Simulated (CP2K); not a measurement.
**CH6BNO2 (SMILES OBNCO): PM3**

What is the energy change on altering one bond length of CH6BNO2 at PM3? 

The results are computed with CP2K 2026.2.

4 further runs of the same task are left out: 4 set aside as unsound or not needed.

## Step 1: The system as given

The species is CH6BNO2 (11 atoms), meant as a singlet with charge 0. SMILES: `OBNCO`. The coordinates come from a PBE0-D4/def2-TZVP relaxation. This is a higher conformer, about 10 kJ/mol above the lowest found by a separate search.

Bond lengths: O1–B2 1.362 Å, B2–N3 1.416 Å, N3–C4 1.423 Å, C4–O5 1.424 Å, O1–H6 0.965 Å, B2–H7 1.197 Å, N3–H8 1.004 Å, C4–H9 1.100 Å, C4–H10 1.096 Å, O5–H11 0.962 Å. Some angles: O1–B2–N3 121.8°, B2–N3–C4 124.5°, N3–C4–O5 109.1°, O1–B2–H7 118.8°, N3–B2–H7 119.3°, B2–O1–H6 111.4°, B2–N3–H8 119.6°, C4–N3–H8 115.8°, N3–C4–H9 110.6°, N3–C4–H10 109.5°.

## Step 2: The energy at PM3

File gas.inp:

```
&global
  project gas
  run_type ENERGY
  print_level MEDIUM
&end global

&force_eval
  method QS
  &dft
    &qs
      method PM3
      eps_default 1.0E-10
      &se
        &coulomb
          cutoff [angstrom] 50
          rc_range [angstrom] 0
        &end coulomb
        &exchange
          cutoff [angstrom] 50
          rc_range [angstrom] 0
        &end exchange
      &end se
    &end qs
    &poisson
      periodic NONE
      poisson_solver ANALYTIC
    &end poisson
    &scf
      scf_guess ATOMIC
      eps_scf 1.0E-06
      max_scf 100
      added_mos 2
      &diagonalization
        algorithm STANDARD
      &end diagonalization
      &mixing
        method DIRECT_P_MIXING
        alpha 0.4
      &end mixing
    &end scf
    &print
      &moments
        periodic F
        reference COM
        max_moment 1
      &end moments
      &mo ON
        energies T
        occupation_numbers T
        ndigits 6
        &each
          qs_scf 0
        &end each
        add_last NUMERIC
      &end mo
      &hirshfeld OFF
      &end hirshfeld
    &end print
  &end dft
  &subsys
    &cell
      abc 17.9 19.8 20.8
      periodic NONE
    &end cell
    &coord
      O     -0.365300     1.867300     0.524000
      B     -0.151000     0.776300     1.310700
      N      0.041300    -0.514500     0.761600
      C     -0.074500    -0.827100    -0.621300
      O      0.833500    -0.016400    -1.360600
      H     -0.145900     1.684700    -0.397300
      H     -0.135500     0.915900     2.499600
      H      0.344000    -1.265700     1.354800
      H     -1.095800    -0.629000    -0.978300
      H      0.142100    -1.890000    -0.774600
      H      0.672700    -0.158500    -2.298200
    &end coord
    &topology
      &center_coordinates
      &end center_coordinates
    &end topology
  &end subsys
&end force_eval
```

Run with:

```bash
$ OMP_NUM_THREADS=1 cp2k.psmp -i gas.inp > gas.out 2>&1
```

Standard output:

```text
CP2K| version string:                                       CP2K version 2026.2
[...]
 GLOBAL| Method name                                                        CP2K
[...]
 GLOBAL| Run type                                                         ENERGY
[...]
                             - Atoms:                                         11
[...]
                             - Spherical basis functions:                     26
[...]
 Number of electrons:                                                         30
[...]
     1 P_Mix/Diag. 0.40E+00    0.0     0.77925207       -30.0116452237 -3.00E+01
[...]
    18 DIIS/Diag.  0.94E-07    0.0     0.00000022       -37.5116033297 -2.64E-12
  *** SCF run converged in    18 steps ***
  Core-core repulsion energy [eV]:                           2333.08754383315363
  Core Hamiltonian energy [eV]:                             -1638.33031910165732
  Two-electron integral energy [eV]:                        -3430.99972402109461
  Electronic energy [eV]:                                   -3353.83018111220508
  Total energy [eV]:                                        -1020.74263727905122
  Atomic reference energy [eV]:                              1014.99459079617520
  Heat of formation [kcal/mol]:                              -132.55311136050017
[...]
 SE_DIPOLE| Moment [Debye]          0.31363355       2.85395611       2.20481436
 SE_DIPOLE| Derivative [a.u.]       0.00000000       0.00000000       0.00000000
 ENERGY| Total FORCE_EVAL ( QS ) energy [hartree]            -37.511603329689315
[...]
```

Run time: 0.22 s. Hardware: 1 thread of Arm Neoverse V2, shared host.

## Step 3: The distorted shape

File mol.inp:

```
&global
    project mol
    run_type ENERGY
    print_level MEDIUM
&end global
&force_eval
    method QUICKSTEP
    &dft
        charge 0
        multiplicity 1
        &qs
            method PM3
            eps_default 1.0E-10
            &se
                &coulomb
                    cutoff [angstrom] 50
                    rc_range [angstrom] 0
                &end coulomb
                &exchange
                    cutoff [angstrom] 50
                    rc_range [angstrom] 0
                &end exchange
            &end se
        &end qs
        &poisson
            periodic NONE
            poisson_solver ANALYTIC
        &end poisson
        # self-consistent field
        &scf
            scf_guess ATOMIC
            eps_scf 1.0E-06
            max_scf 100
            added_mos 2
            &diagonalization
                algorithm STANDARD
            &end diagonalization
            &mixing
                method DIRECT_P_MIXING
                alpha 0.4
            &end mixing
        &end scf
        # extra output
        &print
            &moments
                periodic F
                reference COM
                max_moment 1
            &end moments
            &mo ON
                energies T
                occupation_numbers T
                ndigits 6
                &each
                    qs_scf 0
                &end each
                add_last NUMERIC
            &end mo
            &hirshfeld OFF
            &end hirshfeld
        &end print
    &end dft
    # structure
    &subsys
        &cell
            abc [angstrom] 17.9 19.9 21.5
            periodic NONE
        &end cell
        &coord
            O     -0.307397     2.023607     1.215481
            B     -0.093097     0.932607     2.002181
            N      0.099203    -0.358193     1.453081
            C     -0.074500    -0.827100    -0.621300
            O      0.833500    -0.016400    -1.360600
            H     -0.087997     1.841007     0.294181
            H     -0.077597     1.072207     3.191081
            H      0.401903    -1.109393     2.046281
            H     -1.095800    -0.629000    -0.978300
            H      0.142100    -1.890000    -0.774600
            H      0.672700    -0.158500    -2.298200
        &end coord
        &topology
            &center_coordinates
            &end center_coordinates
        &end topology
    &end subsys
&end force_eval
```

Run with:

```bash
$ OMP_NUM_THREADS=1 cp2k.psmp -i mol.inp > mol.out 2>&1
```

Standard output:

```text
CP2K| version string:                                       CP2K version 2026.2
[...]
 GLOBAL| Method name                                                        CP2K
[...]
 GLOBAL| Run type                                                         ENERGY
[...]
                             - Atoms:                                         11
[...]
                             - Spherical basis functions:                     26
[...]
 Number of electrons:                                                         30
[...]
     1 P_Mix/Diag. 0.40E+00    0.0     0.75553514       -30.2757879194 -3.03E+01
[...]
    22 DIIS/Diag.  0.13E-06    0.0     0.00000076       -37.3911825754 -2.20E-12
  *** SCF run converged in    22 steps ***
  Core-core repulsion energy [eV]:                           2141.15308732415451
  Core Hamiltonian energy [eV]:                             -1629.02498097818875
  Two-electron integral energy [eV]:                        -3059.18785651004373
  Electronic energy [eV]:                                   -3158.61890923321062
  Total energy [eV]:                                        -1017.46582190905588
  Atomic reference energy [eV]:                              1014.99459079617520
  Heat of formation [kcal/mol]:                               -56.98794779740712
[...]
 SE_DIPOLE| Moment [Debye]          0.26472820       3.05886686       3.18401743
 SE_DIPOLE| Derivative [a.u.]       0.00000000       0.00000000       0.00000000
 ENERGY| Total FORCE_EVAL ( QS ) energy [hartree]            -37.391182575373072
[...]
```

It took 0.22 s on 1 thread of Arm Neoverse V2, shared host.

## Step 4: What came out

Level: PM3.

| quantity | value |
| --- | --- |
| first shape: total energy | -37.51160 Eh |
| first shape: dipole moment | 3.62 D |
| first shape: HOMO energy | -9.64 eV |
| first shape: LUMO energy | 1.16 eV |
| first shape: HOMO–LUMO gap | 10.81 eV |
| first shape: heat of formation | -132.6 kcal/mol |
| distorted shape: total energy | -37.39118 Eh |
| distorted shape: dipole moment | 4.42 D |
| distorted shape: HOMO energy | -9.52 eV |
| distorted shape: LUMO energy | -1.06 eV |
| distorted shape: HOMO–LUMO gap | 8.46 eV |
| distorted shape: heat of formation | -57.0 kcal/mol |
| energy change with the N3–C4 bond stretched from 1.423 to 2.134 Å | 3.277 eV |

With the N3–C4 bond stretched from 1.423 to 2.134 Å the energy rises by 3.28 eV (76 kcal/mol). The first shape isn't relaxed at this level, so the change isn't measured from a minimum.
